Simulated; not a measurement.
# Ta2Ag: what a guessed cell relaxes into, part 3 of 3

Where does this trial cell of Ta2Ag go when cell and atoms are let free?

DFT PBE, scalar-relativistic, plane waves, PAW. The steps go on from the part before.

## 4. Full relaxation

The end of the coarse run is made exact in the group found at a tolerance of 0.06 Å and reduced to its primitive cell.

input.yaml

```yaml
crystal:
  lattice:
    - [0.0, 3.2007193914, 3.2007193914]
    - [3.2007193914, 0.0, 3.2007193914]
    - [3.2007193914, 3.2007193914, 0.0]
  atoms:
    - { symbol: Ta, position: [0.75, 0.75, 0.75] }
    - { symbol: Ta, position: [0.5, 0.5, 0.5] }
    - { symbol: Ag, position: [0.0, 0.0, 0.0] }
basis:
  ecutwfc: 420
kpoints:
  mp_grid: { grid: [12, 12, 12] }
hamiltonian:
  xc: pbe
scf:
  occupations: { method: gaussian, width: 0.1 }
output:
  forces: true
  stress: true
  eigenvalues: true
relax:
  adjacent_minimum: "off"
  f_tol: 0.01
  max_steps: 80
  cell: { stress_tol: 0.05 }
```

The run is started by

```bash
dft run input.yaml --threads 1 --pin off --max-ram 2560MiB --backend cpu --events-out ev --progress --plain --runs-dir out
```

The log of the run:

```text
Warning: RAYON_NUM_THREADS=1 ignored (pool sized by the plan → 1); use --threads N
Engine: dft, aarch64-unknown-linux-gnu
Pseudopotentials: kind: paw
Pseudopotential: Ta, paw, valence charge 13, recommended cutoff 420 eV (normal), Ta.paw
Pseudopotential: Ag, paw, valence charge 19, recommended cutoff 420 eV (normal), Ag.paw
Functional definition: PBE
  parameter kappa = 0.804
  parameter beta = 0.06672455060314922
  exchange = pbe_x(kappa = kappa, mu = beta*pi^2/3)
  correlation = pbe_c(beta = beta)
Crystal: 3 atoms, lattice volume = 65.580 Å³
Basis set: ecut = 420 eV, 1243 PW (Γ), exchange–correlation on 64×64×64 points (8 copies of the dense FFT grid, shifted against one another)
Bands: 27, of which v1, the nominal top of the filled ones, is band 23 counted from 1 (22 counted from 0)
Symmetry: 24 space group operations
Space group: F-43m (ITA 216), of the structure as read, at distance tolerance 4.0e-5 Å
k-points: 72 of 1728 (time reversal used)
Non-local potential: Ta, projectors of the file, l = 0: 3, l = 1: 2, l = 2: 2, l = 3: 1
Non-local potential: Ag, projectors of the file, l = 0: 3, l = 1: 2, l = 2: 2, l = 3: 1
PAW form: soft (Blöchl's): semilocal exchange-correlation on the pseudo side does not see the compensation charge
PAW one-centre angular grid: Ta, 590 points (default); XC on 64 Gauss nodes
PAW one-centre angular grid: Ag, 590 points (default); XC on 64 Gauss nodes
Initial density: superposition of atomic densities (neutral atoms: chi_scale 0, normalization atom), corrected by the library's trained network
Initial wavefunctions: pseudopotential atomic-orbital guess
Functional: x = pbe(κ = 0.804, μ = 0.2195149727645171), c = pbe(β = 0.06672455060314922)
SCF iter   1: F=—  HF=-27451.099628 eV  |F-HF|=—  |Δ(HF+E_count)|=         —  Δρ=5.00e-3  dr2=2.55e-2  ethr=1.77e-3  ⟨swp⟩=5.1  Hψ=7110  notcnv=0
preconditioner: auto → LDOS  [metal: Δε(μ)=0.014 eV  Ē_g=4.990 eV  σ=0.100 eV  W_gap=0.08  n_scr=14 (ndim 8)  ℏωp=21.0 eV  f_vac=0.021  D(μ)=4.84/eV (n_scr^D=58)  β→1.0]
SCF iter   2: F=—  HF=-27451.100224 eV  |F-HF|=—  |Δ(HF+E_count)|=   5.96e-4  Δρ=1.93e-3  dr2=3.13e-3  ethr=5.66e-5  ⟨swp⟩=2.0  Hψ=3300  notcnv=0
SCF iter   3: F=—  HF=-27451.100432 eV  |F-HF|=—  |Δ(HF+E_count)|=   2.07e-4  Δρ=1.22e-3  dr2=1.10e-3  ethr=6.95e-6  ⟨swp⟩=2.7  Hψ=3170  notcnv=0
SCF iter   4: F=—  HF=-27451.100172 eV  |F-HF|=—  |Δ(HF+E_count)|=   2.60e-4  Δρ=3.63e-4  dr2=1.16e-4  ethr=2.44e-6  ⟨swp⟩=2.0  Hψ=3334  notcnv=0
SCF iter   5: F=—  HF=-27451.100165 eV  |F-HF|=—  |Δ(HF+E_count)|=   6.35e-6  Δρ=8.31e-5  dr2=5.67e-6  ethr=2.58e-7  ⟨swp⟩=2.0  Hψ=2593  notcnv=0
SCF iter   6: F=—  HF=-27451.100170 eV  |F-HF|=—  |Δ(HF+E_count)|=   4.20e-6  Δρ=2.45e-5  dr2=5.97e-7  ethr=1.26e-8  ⟨swp⟩=2.0  Hψ=2472  notcnv=0
SCF iter   7: F=-27451.100170 eV  HF=-27451.100170 eV  |F-HF|=3.25e-9  |Δ(HF+E_count)|=   2.41e-8  Δρ=5.00e-6  dr2=1.37e-8  ethr=2.22e-10  ⟨swp⟩=5.9  Hψ=7443  notcnv=0
SCF 1 converged in 7 iterations: F = -27451.100170 eV  dr2 = 1.37e-8
relax step   1: F+E_penalty+E_count = -27451.10016964 eV  Δ(F+E_penalty+E_count) = +0.000e0 eV  max|allowed force component| = 1.084e-16 eV/Å  Δτ_max = 0.0000 Å  P = +0.202 GPa  Ω = 65.580 Å³  (7 SCF iters, dr2 threshold 1.00e-7 eV, accepted)
Crystal: 3 atoms, lattice volume = 65.891 Å³
Initial density: handed on by an earlier stage of this run
Initial wavefunctions: those handed on with the density
iter 1 solved again at ethr=2.30e-6 eV; its pass at ethr=3.10e-3 eV (dr2=1.03e-3 eV) is discarded
SCF iter   1: F=—  HF=-27451.100201 eV  |F-HF|=—  |Δ(HF+E_count)|=         —  Δρ=9.76e-4  dr2=1.23e-3  ethr=2.30e-6  ⟨swp⟩=2.6  Hψ=9439  notcnv=0
preconditioner: auto → LDOS  [metal: Δε(μ)=0.009 eV  Ē_g=4.965 eV  σ=0.100 eV  W_gap=0.05  n_scr=14 (ndim 8)  ℏωp=21.0 eV  f_vac=0.012  D(μ)=4.85/eV (n_scr^D=58)  β→1.0]
SCF iter   2: F=—  HF=-27451.099975 eV  |F-HF|=—  |Δ(HF+E_count)|=   2.26e-4  Δρ=3.53e-4  dr2=7.31e-5  ethr=2.30e-6  ⟨swp⟩=2.0  Hψ=2612  notcnv=0
SCF iter   3: F=—  HF=-27451.099961 eV  |F-HF|=—  |Δ(HF+E_count)|=   1.42e-5  Δρ=3.04e-4  dr2=5.04e-5  ethr=1.62e-7  ⟨swp⟩=2.0  Hψ=3567  notcnv=0
SCF iter   4: F=—  HF=-27451.099949 eV  |F-HF|=—  |Δ(HF+E_count)|=   1.12e-5  Δρ=2.58e-5  dr2=4.37e-7  ethr=1.12e-7  ⟨swp⟩=2.1  Hψ=3041  notcnv=0
SCF iter   5: F=-27451.099949 eV  HF=-27451.099949 eV  |F-HF|=2.16e-9  |Δ(HF+E_count)|=   7.13e-8  Δρ=5.50e-6  dr2=1.10e-8  ethr=2.26e-10  ⟨swp⟩=5.9  Hψ=8430  notcnv=0
SCF 2 converged in 5 iterations: F = -27451.099949 eV  dr2 = 1.10e-8
relax step   2: F+E_penalty+E_count = -27451.09994943 eV  Δ(F+E_penalty+E_count) = +2.202e-4 eV  max|allowed force component| = 8.197e-17 eV/Å  Δτ_max = 0.0000 Å  P = -0.334 GPa  Ω = 65.891 Å³  energy of the carried Pulay correction = -9.004e-5 eV  (5 SCF iters, dr2 threshold 1.02e-7 eV, rejected (line search))
Crystal: 3 atoms, lattice volume = 65.697 Å³
iter 1 solved again at ethr=9.07e-7 eV; its pass at ethr=3.10e-3 eV (dr2=4.08e-4 eV) is discarded
SCF iter   1: F=—  HF=-27451.100304 eV  |F-HF|=—  |Δ(HF+E_count)|=         —  Δρ=6.14e-4  dr2=4.83e-4  ethr=9.07e-7  ⟨swp⟩=2.7  Hψ=9431  notcnv=0
preconditioner: auto → LDOS  [metal: Δε(μ)=0.011 eV  Ē_g=4.954 eV  σ=0.100 eV  W_gap=0.06  n_scr=14 (ndim 8)  ℏωp=21.0 eV  f_vac=0.011  D(μ)=4.80/eV (n_scr^D=58)  β→1.0]
SCF iter   2: F=—  HF=-27451.100221 eV  |F-HF|=—  |Δ(HF+E_count)|=   8.35e-5  Δρ=2.25e-4  dr2=2.90e-5  ethr=9.07e-7  ⟨swp⟩=2.0  Hψ=2615  notcnv=0
SCF iter   3: F=—  HF=-27451.100218 eV  |F-HF|=—  |Δ(HF+E_count)|=   2.08e-6  Δρ=1.89e-4  dr2=1.96e-5  ethr=6.43e-8  ⟨swp⟩=2.0  Hψ=3567  notcnv=0
SCF iter   4: F=—  HF=-27451.100208 eV  |F-HF|=—  |Δ(HF+E_count)|=   9.99e-6  Δρ=1.60e-5  dr2=1.68e-7  ethr=4.34e-8  ⟨swp⟩=2.1  Hψ=3035  notcnv=0
SCF iter   5: F=—  HF=-27451.100209 eV  |F-HF|=—  |Δ(HF+E_count)|=   3.71e-7  Δρ=3.45e-6  dr2=4.19e-9  ethr=3.73e-10  ⟨swp⟩=2.0  Hψ=3501  notcnv=0
SCF iter   6: F=—  HF=-27451.100209 eV  |F-HF|=—  |Δ(HF+E_count)|=   2.42e-9  Δρ=9.61e-7  dr2=4.57e-10  ethr=9.32e-12  ⟨swp⟩=2.1  Hψ=2885  notcnv=0
SCF iter   7: F=-27451.100209 eV  HF=-27451.100209 eV  |F-HF|=7.28e-12  |Δ(HF+E_count)|=  1.09e-10  Δρ=2.71e-7  dr2=2.99e-11  ethr=1.00e-12  ⟨swp⟩=4.8  Hψ=9728  notcnv=0
SCF 3 converged in 7 iterations: F = -27451.100209 eV  dr2 = 2.99e-11
relax step   3: F+E_penalty+E_count = -27451.10020883 eV  Δ(F+E_penalty+E_count) = -3.920e-5 eV  max|allowed force component| = 6.438e-17 eV/Å  Δτ_max = 0.0000 Å  P = -0.001 GPa  Ω = 65.697 Å³  energy of the carried Pulay correction = -3.384e-5 eV  (7 SCF iters, accepted)
Initial wavefunctions: pseudopotential atomic-orbital guess (no wavefunctions were taken with the density)
iter 1 solved again at ethr=1.22e-7 eV; its pass at ethr=3.10e-3 eV (dr2=5.49e-5 eV) is discarded
SCF iter   1: F=—  HF=-27451.100239 eV  |F-HF|=—  |Δ(HF+E_count)|=         —  Δρ=3.77e-6  dr2=1.79e-9  ethr=1.22e-7  ⟨swp⟩=3.7  Hψ=12073  notcnv=0
eigensolver tolerance schedule: the retry pair's looser diagonalisation over-reported the residual by 30615.90 of it (diagonalisation noise at an unbounded share of the residual, at the tolerance the schedule requests for it); recorded, not acted on — ethr = c·dr2/N_el stays at c = 1.0e-1
preconditioner: auto → LDOS  [metal: Δε(μ)=0.012 eV  Ē_g=4.963 eV  σ=0.100 eV  W_gap=0.07  n_scr=14 (ndim 8)  ℏωp=21.0 eV  f_vac=0.011  D(μ)=4.81/eV (n_scr^D=58)  β→1.0]
SCF iter   2: F=—  HF=-27451.100244 eV  |F-HF|=—  |Δ(HF+E_count)|=   5.16e-6  Δρ=1.26e-6  dr2=7.25e-10  ethr=3.99e-12  ⟨swp⟩=4.0  Hψ=5457  notcnv=0
SCF iter   3: F=—  HF=-27451.100244 eV  |F-HF|=—  |Δ(HF+E_count)|=  1.56e-10  Δρ=3.96e-7  dr2=5.06e-11  ethr=1.61e-12  ⟨swp⟩=2.0  Hψ=3476  notcnv=0
SCF iter   4: F=-27451.100244 eV  HF=-27451.100244 eV  |F-HF|=3.64e-12  |Δ(HF+E_count)|=  1.46e-11  Δρ=1.19e-7  dr2=4.66e-12  ethr=1.00e-12  ⟨swp⟩=7.2  Hψ=9117  notcnv=0
SCF 4 converged in 4 iterations: F = -27451.100244 eV  dr2 = 4.66e-12
relax step   4: F+E_penalty+E_count = -27451.10024375 eV  Δ(F+E_penalty+E_count) = -3.491e-5 eV  max|allowed force component| = 4.168e-17 eV/Å  Δτ_max = 0.0000 Å  P = -0.001 GPa  Ω = 65.697 Å³  stress off target by 5.95e-4 GPa  SCF on the basis re-selected at this cell (its energy is not comparable with the rows above)  (4 SCF iters)
basis re-selected at this cell: Δ(F+E_penalty+E_count) = -3.491e-5 eV, ΔP = +0.000 GPa vs the last step (what re-selecting the basis moved, of the pressure what is left beyond the Pulay correction that the steps carried, after the strain that the cell walked since its last selection, with what the two solves' SCF thresholds leave and, on support functions, any second-order correction that the steps lacked; it is no measure of the basis error at this ecutwfc). This SCF's stress stands 5.95e-4 GPa from its target on what of the cell is left free (relax.cell.stress_tol is 5.00e-2 GPa) and its largest allowed force component is 4.17e-17 eV/Å (relax.f_tol is 1.00e-2 eV/Å): within both
SCF converged after 4 iterations
Free energy (F): -27451.100244 eV
Harris-Foulkes:  -27451.100244 eV  (|F-HF|=3.64e-12)
Internal energy: -27451.076176 eV  (E = F + TS)
E sigma→0 (E₀):  -27451.088210 eV
Entropy (-TS):   -0.024067 eV (-8.022 meV/atom)
Fermi energy:    14.165905 eV
--- Per-component energies (eV) ---
  E_band       = -630.801752
  E_kinetic    = 1252.854728
  E_local      = -4367.232330  (includes V_loc(G=0)·N_el)
  E_nonlocal   = 108.450560
  E_hartree    = 1822.969253
  E_xc         = -618.773530
  E_vxc        = -639.068405  (∫ρ·V_xc dr)
  E_paw        = -20691.865112  (= ΣΔE_a)
  E_vpaw       = -631.745395  (= ΣTr[D̂ρ^β])
  E_aug_tail   = 0.000614  (compensation charges beyond the density's cutoff)
  E_ewald      = -4957.480358
  E_smearing   = -0.024067  (= −TS)
  E_closure    = 0.000000  (closes the sum)
  Σ components = -27451.100244   (vs F -27451.100244, Δ=0.00e0)
--- Forces (eV/Å), atoms counted from 1 ---
  atom   1  Ta     0.00000000     0.00000000    -0.00000000
  atom   2  Ta    -0.00000000    -0.00000000    -0.00000000
  atom   3  Ag    -0.00000000    -0.00000000     0.00000000
  max |Σ_I F_I| component: 2.20e-17 eV/Å
--- Stress (GPa, compression-positive) ---
       -0.000595       0.000000       0.000000
        0.000000      -0.000595       0.000000
        0.000000       0.000000      -0.000595
  P = ⅓ Tr σ = -0.0006 GPa (-0.006 kbar)
--- Band table (eV; the first three rows and the last of 72) ---
  k-point 0: bands = ["-78.3256", "-53.4378", "-53.1891", "-41.7656", "-41.7656", "-41.7656", "-20.1288", "-20.1288", "-20.1288", "-19.5772", "-19.5772", "-19.5772", "7.1842", "8.8763", "8.8763", "9.2232", "9.2232", "9.2232", "13.2958", "13.2958", "13.2958", "14.1736", "14.1736", "15.6647", "15.6647", "15.6647", "18.8671"]
  k-point 1: bands = ["-78.3256", "-53.4368", "-53.1903", "-41.7656", "-41.7656", "-41.7656", "-20.1329", "-20.1329", "-20.1280", "-19.5787", "-19.5730", "-19.5730", "7.2827", "8.8969", "8.8969", "9.2145", "9.2305", "9.2305", "13.1884", "13.1884", "13.2771", "14.2865", "14.2865", "15.3821", "15.6381", "15.6381", "18.8428"]
  k-point 2: bands = ["-78.3256", "-53.4338", "-53.1934", "-41.7656", "-41.7656", "-41.7656", "-20.1437", "-20.1437", "-20.1258", "-19.5826", "-19.5618", "-19.5618", "7.5686", "8.9546", "8.9546", "9.1992", "9.2500", "9.2500", "12.9935", "12.9935", "13.1938", "14.4369", "14.4369", "14.7308", "15.6357", "15.6357", "18.7686"]
  k-point 71: bands = ["-78.3256", "-53.4144", "-53.2135", "-41.7659", "-41.7658", "-41.7651", "-20.2422", "-20.2404", "-19.9322", "-19.7815", "-19.4633", "-19.4624", "8.7984", "8.9843", "9.0688", "9.2881", "9.3992", "10.7016", "12.0451", "12.3799", "12.9723", "14.2241", "14.3188", "14.3466", "14.7046", "17.2572", "17.7303"]
--- Relaxed structure (3 steps of the walk, 2 accepted, 1 SCFs on fresh bases) ---
  F+E_penalty+E_count = -27451.10024375 eV   max|allowed force component| = 4.168e-17 eV/Å   (the final SCF, on the basis selected at the relaxed cell)
  cell:  # Å, volume = 65.6967 Å³
    - [-3.566760423026915e-34, 3.202613921520837, 3.202613921520837]
    - [3.202613921520837, 1.1687509600454261e-33, 3.202613921520837]
    - [3.202613921520837, 3.202613921520837, -1.3534581962378912e-33]
  atoms:
    - { symbol: Ta, position: [0.7499999999999999, 0.7499999999999999, 0.7499999999999999] }
    - { symbol: Ta, position: [0.5, 0.5, 0.5] }
    - { symbol: Ag, position: [1.2222393534552986e-34, -2.2585311813421838e-34, 2.8769634012101645e-34] }
```

Wall time 57 s (1 thread of Arm Neoverse V1, shared host); peak memory 0.43 GiB.

Step by step:

| step | energy from step 1 (eV/cell) | largest force component (eV/Å) | pressure (GPa) | volume (Å³) |
| --- | --- | --- | --- | --- |
| 1 | 0.0000 | 0.0000 | 0.20 | 65.58 |
| 2 | 0.0002 | 0.0000 | -0.33 | 65.89 |
| 3 | 0.0000 | 0.0000 | 0.00 | 65.70 |
| 4 | -0.0001 | 0.0000 | 0.00 | 65.70 |

Step 1 is the start. Step 4 repeats the geometry before it on a plane-wave basis chosen anew for that cell, so its energy need not be comparable with the rows above. Step 2 was tried and not accepted.

Lengths and angles in the start's conventional setting:

|  | before | after | change |
| --- | --- | --- | --- |
| a (Å) | 6.401 | 6.405 | +0.1 % |
| b (Å) | 6.401 | 6.405 | +0.1 % |
| c (Å) | 6.401 | 6.405 | +0.1 % |
| volume (Å³/atom) | 21.86 | 21.90 | +0.2 % |
| shortest distance (Å) | 2.772 | 2.774 | +0.1 % |
| space group (0.01 Å) | F-43m | F-43m | same |

The run keeps the 24 symmetry operations of the start, so it could not have lowered the symmetry.

## 5. Changed: hubbard.sites [{species: Ag, l: d, u_eff: 5.0}], hubbard.double_counting fll, occupations.method methfessel_paxton, occupations.width 0.3

input.yaml

```yaml
crystal:
  lattice:
    - [0.0, 3.2026139215, 3.2026139215]
    - [3.2026139215, 0.0, 3.2026139215]
    - [3.2026139215, 3.2026139215, 0.0]
  atoms:
    - { symbol: Ta, position: [0.75, 0.75, 0.75] }
    - { symbol: Ta, position: [0.5, 0.5, 0.5] }
    - { symbol: Ag, position: [0.0, 0.0, 0.0] }
basis:
  ecutwfc: 420
kpoints:
  mp_grid: { grid: [12, 12, 12] }
hamiltonian:
  xc: pbe
  hubbard: { sites: [{ species: Ag, l: d, u_eff: 5.0 }], double_counting: fll }
scf:
  occupations: { method: methfessel_paxton, width: 0.3 }
output:
  forces: true
  eigenvalues: true
  stress: true
```

The run is started by

```bash
dft run input.yaml --threads 1 --pin off --max-ram 2560MiB --backend cpu --events-out ev --progress --plain --runs-dir out
```

The log of the run (excerpt; [...] marks lines left out):

```text
Warning: RAYON_NUM_THREADS=1 ignored (pool sized by the plan → 1); use --threads N
Ta: projections on atomic orbitals take those of the free atom [Kr 4d10 4f14] 5s2 5p6 5d3 6s2, of charge +0.00 (hamiltonian.pseudopotentials.projection_atoms); the dataset's partial waves leave at most 6.0e-5 of an orbital's norm unspanned inside its sphere
[...]
--- Forces (eV/Å), atoms counted from 1 ---
  atom   1  Ta     0.00000000    -0.00000000     0.00000000
  atom   2  Ta     0.00000000    -0.00000000     0.00000000
  atom   3  Ag    -0.00000000     0.00000000     0.00000000
[...]
--- Stress (GPa, compression-positive) ---
        2.147172       0.000000       0.000000
        0.000000       2.147172      -0.000000
        0.000000      -0.000000       2.147172
  P = ⅓ Tr σ = 2.1472 GPa (21.472 kbar)
--- Band table (eV; the first three rows and the last of 72) ---
[... band rows left out ...]
[...]
Occupation matrices written to <dir>
```

Wall time 18 s (1 thread of Arm Neoverse V1, shared host); peak memory 0.49 GiB.

```tsv
run	ending	energy change	pressure (GPa)	gap (eV)	force (eV/Å)	cycles	time
step 4	converged	0	0.0	0.00	0.00	-	57 s
variant	converged	+246.9 meV/atom (σ→0) (U changed: no physical gain or loss)	2.1	0.00	0.00	10	18 s
```

Changing the Hubbard U and smearing moves the energy by +246.9 meV/atom (σ→0 values), and the pressure goes from 0.0 to 2.1 GPa. The U term adds an energy of its own, so the shift says nothing about which run is better.

## 6. What came out

The summary covers parts 1 to 3. Changes of volume or cell count from the first structure of part 1.

| quantity | value |
| --- | --- |
| symmetry at the end (tolerance 0.05 Å) | space group F-43m (No. 216) |
| conventional cell | a = 6.405 Å, b = 6.405 Å, c = 6.405 Å, α = 90.00°, β = 90.00°, γ = 90.00° |
| volume | 21.90 Å³/atom |
| energy over the elements | +1.32 eV/atom |
| gap on the mesh | none (metal) |

**Reading.** The space group F-43m (No. 216) is kept, and the volume per atom grows by 31.7 % from the first guess. With a positive formation energy it can't be a ground state. No finished test with a distortion of lower symmetry is shown, so the end may be a saddle point. The runs treat Ta without spin-orbit coupling.
